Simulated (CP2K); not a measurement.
# GeF2 (SMILES [F][Ge][F]) at r2SCAN/TZV2P-MOLOPT-SCAN-GTH (core potential)

What is the energy change on altering one bond length of GeF2 at r2SCAN/TZV2P-MOLOPT-SCAN-GTH (core potential)? 

The calculation is run with CP2K 2026.2.

1 further run of the same task is left out (set aside as unsound or not needed).

## 1. The molecule

GeF2 has 3 atoms, charge 0, and is taken as a singlet. SMILES: `[F][Ge][F]`. The shape is that of a PBE0-D4/def2-TZVP optimisation.

Bond lengths: F1–Ge2 1.745 Å, Ge2–F3 1.745 Å. Angles: F1–Ge2–F3 97.2°.

## 2. A single-point energy at r2SCAN/TZV2P-MOLOPT-SCAN-GTH (core potential)

The input, molecule.xyz:

```xyz
3

F     -0.675900    -1.101800    -0.497500
Ge     0.637500    -0.295200     0.320200
F      0.027600     1.332100     0.164100
```

The input, calc.inp:

```
&GLOBAL
   PROJECT calc
   RUN_TYPE ENERGY
   PRINT_LEVEL MEDIUM
&END GLOBAL

&FORCE_EVAL
   METHOD Quickstep
   &DFT
      BASIS_SET_FILE_NAME BASIS_MOLOPT_UZH
      POTENTIAL_FILE_NAME POTENTIAL_UZH
      &QS
         METHOD GPW
         EPS_DEFAULT 1.0E-10
      &END QS
      &MGRID
         CUTOFF 550
         REL_CUTOFF 50
         NGRIDS 4
      &END MGRID
      ! isolated system
      &POISSON
         PERIODIC NONE
         POISSON_SOLVER MULTIPOLE
      &END POISSON
      ! self-consistent field
      &SCF
         SCF_GUESS ATOMIC
         EPS_SCF 1.0E-06
         MAX_SCF 100
         ADDED_MOS 5
         &DIAGONALIZATION
            ALGORITHM STANDARD
         &END DIAGONALIZATION
         &MIXING
            METHOD PULAY_MIXING
            ALPHA 0.4
            NBUFFER 4
         &END MIXING
      &END SCF
      &XC
         &XC_FUNCTIONAL
            &MGGA_X_R2SCAN
            &END MGGA_X_R2SCAN
            &MGGA_C_R2SCAN
            &END MGGA_C_R2SCAN
         &END XC_FUNCTIONAL
      &END XC
      &PRINT
         &MOMENTS
            PERIODIC F
            REFERENCE COM
            MAX_MOMENT 1
         &END MOMENTS
         &MO ON
            ENERGIES T
            OCCUPATION_NUMBERS T
            NDIGITS 6
            &EACH
               QS_SCF 0
            &END EACH
            ADD_LAST NUMERIC
         &END MO
         &HIRSHFELD OFF
         &END HIRSHFELD
      &END PRINT
   &END DFT
   &SUBSYS
      &CELL
         ABC 8.3 9.4 7.8
         PERIODIC NONE
      &END CELL
      &TOPOLOGY
         COORD_FILE_NAME molecule.xyz
         COORD_FILE_FORMAT XYZ
         &CENTER_COORDINATES
         &END CENTER_COORDINATES
      &END TOPOLOGY
      &KIND F
         BASIS_SET TZV2P-MOLOPT-SCAN-GTH-q7
         POTENTIAL GTH-SCAN-q7
      &END KIND
      &KIND Ge
         BASIS_SET TZV2P-MOLOPT-SCAN-GTH-q4
         POTENTIAL GTH-SCAN-q4
      &END KIND
   &END SUBSYS
&END FORCE_EVAL
```

The run is started by

```console
$ OMP_NUM_THREADS=1 cp2k.psmp -i calc.inp -o calc.out
```

The program printed:

```text
CP2K| version string:                                       CP2K version 2026.2
[...]
 GLOBAL| Method name                                                        CP2K
[...]
 GLOBAL| Run type                                                         ENERGY
[...]
 DFT| Spin restricted Kohn-Sham (RKS) calculation                            RKS
 DFT| Multiplicity                                                             1
[...]
 DFT| Charge                                                                   0
[...]
 FUNCTIONAL| MGGA_X_R2SCAN:
[...]
 FUNCTIONAL| MGGA_C_R2SCAN:
[...]
 QS| Method:                                                                 GPW
[...]
 QS| Density cutoff [a.u.]:                                                275.0
[...]
 QS| Relative density cutoff [a.u.]:                                        25.0
[...]
                             - Atoms:                                          3
[...]
                             - Spherical basis functions:                     87
[...]
 Number of electrons:                                                         18
[...]
     1 NoMix/Diag. 0.40E+00    1.7     0.29215566       -52.2108560095 -5.22E+01
[...]
    19 Pulay/Diag. 0.40E+00    2.0     0.00000092       -52.4224163122 -1.17E-06
  *** SCF run converged in    19 steps ***
[...]
  Overlap energy of the core charge distribution:               0.00000010456638
  Self energy of the core charge distribution:               -138.09122990333660
  Core Hamiltonian energy:                                     38.06656913005146
  Hartree energy:                                              58.03388450065622
  Exchange-correlation energy:                                -10.43164014411479
  Total energy:                                               -52.42241631217734
[...]
                     Mulliken Population Analysis
 #  Atom  Element  Kind  Atomic population                           Net charge
       1     F        1          7.438035                             -0.438035
       2     Ge       2          3.123626                              0.876374
       3     F        1          7.438339                             -0.438339
 # Total charge                             18.000000                  0.000000
[...]
  Dipole moment [Debye]
    X=  0.2053496E+01 Y= -0.8918934E+00 Z=  0.1040518E+01  Total=      2.4688045
 ENERGY| Total FORCE_EVAL ( QS ) energy [hartree]            -52.422416312177340
[...]
```

It took 37 s on 1 thread of Arm Neoverse V1, shared host; peak memory 1.2 GiB.

## 3. The distorted shape, same level

The input, molecule.xyz:

```xyz
3

F     -0.872912    -1.222792    -0.620157
Ge     0.637500    -0.295200     0.320200
F      0.027600     1.332100     0.164100
```

The input, gas.inp:

```
&GLOBAL
 PROJECT_NAME gas
 RUN_TYPE ENERGY
 PRINT_LEVEL MEDIUM
&END GLOBAL
&FORCE_EVAL
 METHOD QUICKSTEP
 &DFT
  BASIS_SET_FILE_NAME BASIS_MOLOPT_UZH
  POTENTIAL_FILE_NAME POTENTIAL_UZH
  CHARGE 0
  MULTIPLICITY 1
  &QS
   METHOD GPW
   EPS_DEFAULT 1.0E-10
  &END QS
  &MGRID
   CUTOFF 550
   REL_CUTOFF 50
   NGRIDS 4
  &END MGRID
  &POISSON
   PERIODIC NONE
   POISSON_SOLVER MULTIPOLE
  &END POISSON
  &SCF
   SCF_GUESS ATOMIC
   EPS_SCF 1.0E-06
   MAX_SCF 150
   ADDED_MOS 10
   &DIAGONALIZATION
    ALGORITHM STANDARD
   &END DIAGONALIZATION
   &MIXING
    METHOD DIRECT_P_MIXING
    ALPHA 0.4
   &END MIXING
  &END SCF
  &XC
   &XC_FUNCTIONAL
    &MGGA_X_R2SCAN
    &END MGGA_X_R2SCAN
    &MGGA_C_R2SCAN
    &END MGGA_C_R2SCAN
   &END XC_FUNCTIONAL
  &END XC
  &PRINT
   &MOMENTS
    PERIODIC F
    REFERENCE COM
    MAX_MOMENT 1
   &END MOMENTS
   &MO ON
    ENERGIES T
    OCCUPATION_NUMBERS T
    NDIGITS 6
    &EACH
     QS_SCF 0
    &END EACH
    ADD_LAST NUMERIC
   &END MO
   &HIRSHFELD OFF
   &END HIRSHFELD
  &END PRINT
 &END DFT
 &SUBSYS
  &CELL
   ABC [angstrom] 8.5 9.6 7.9
   PERIODIC NONE
  &END CELL
  &TOPOLOGY
   COORD_FILE_NAME molecule.xyz
   COORD_FILE_FORMAT XYZ
   &CENTER_COORDINATES
   &END CENTER_COORDINATES
  &END TOPOLOGY
  &KIND F
   BASIS_SET TZV2P-MOLOPT-SCAN-GTH-q7
   POTENTIAL GTH-SCAN-q7
  &END KIND
  &KIND Ge
   BASIS_SET TZV2P-MOLOPT-SCAN-GTH-q4
   POTENTIAL GTH-SCAN-q4
  &END KIND
 &END SUBSYS
&END FORCE_EVAL
```

The run is started by

```console
$ OMP_NUM_THREADS=1 cp2k.psmp -i gas.inp -o gas.out
```

The program printed:

```text
CP2K| version string:                                       CP2K version 2026.2
[...]
 GLOBAL| Method name                                                        CP2K
[...]
 GLOBAL| Run type                                                         ENERGY
[...]
 DFT| Spin restricted Kohn-Sham (RKS) calculation                            RKS
 DFT| Multiplicity                                                             1
[...]
 DFT| Charge                                                                   0
[...]
 FUNCTIONAL| MGGA_X_R2SCAN:
[...]
 FUNCTIONAL| MGGA_C_R2SCAN:
[...]
 QS| Method:                                                                 GPW
[...]
 QS| Density cutoff [a.u.]:                                                275.0
[...]
 QS| Relative density cutoff [a.u.]:                                        25.0
[...]
                             - Atoms:                                          3
[...]
                             - Spherical basis functions:                     87
[...]
 Number of electrons:                                                         18
[...]
     1 P_Mix/Diag. 0.40E+00    1.8     0.28744068       -52.1423210018 -5.21E+01
[...]
    14 DIIS/Diag.  0.13E-05    1.9     0.00000044       -52.3970840722 -4.47E-10
  *** SCF run converged in    14 steps ***
[...]
  Overlap energy of the core charge distribution:               0.00000005242485
  Self energy of the core charge distribution:               -138.09122990333660
  Core Hamiltonian energy:                                     37.86329817434890
  Hartree energy:                                              58.20127318863020
  Exchange-correlation energy:                                -10.37042558431555
  Total energy:                                               -52.39708407224818
[...]
                     Mulliken Population Analysis
 #  Atom  Element  Kind  Atomic population                           Net charge
       1     F        1          7.518877                             -0.518877
       2     Ge       2          3.059875                              0.940125
       3     F        1          7.421248                             -0.421248
 # Total charge                             18.000000                 -0.000000
[...]
  Dipole moment [Debye]
    X=  0.3176904E+01 Y= -0.1288050E+00 Z=  0.1755096E+01  Total=      3.6317592
 ENERGY| Total FORCE_EVAL ( QS ) energy [hartree]            -52.397084072248177
[...]
```

Run time: 29 s. Hardware: 1 thread of Arm Neoverse V1, shared host; peak memory 0.86 GiB.

## 4. What came out

Level: r2SCAN/TZV2P-MOLOPT-SCAN-GTH (core potential).

| quantity | value |
| --- | --- |
| first shape: total energy | -52.42242 Eh |
| first shape: dipole moment | 2.47 D |
| first shape: HOMO energy | -8.13 eV |
| first shape: LUMO energy | -3.34 eV |
| first shape: HOMO–LUMO gap | 4.79 eV |
| distorted shape: total energy | -52.39708 Eh |
| distorted shape: dipole moment | 3.63 D |
| distorted shape: HOMO energy | -8.30 eV |
| distorted shape: LUMO energy | -3.86 eV |
| distorted shape: HOMO–LUMO gap | 4.44 eV |
| energy change with the F1–Ge2 bond stretched from 1.745 to 2.007 Å | 0.689 eV |

What this shows: With the F1–Ge2 bond stretched from 1.745 to 2.007 Å the energy rises by 0.69 eV (15.9 kcal/mol). The first shape isn't relaxed at this level, so the change isn't measured from a minimum.
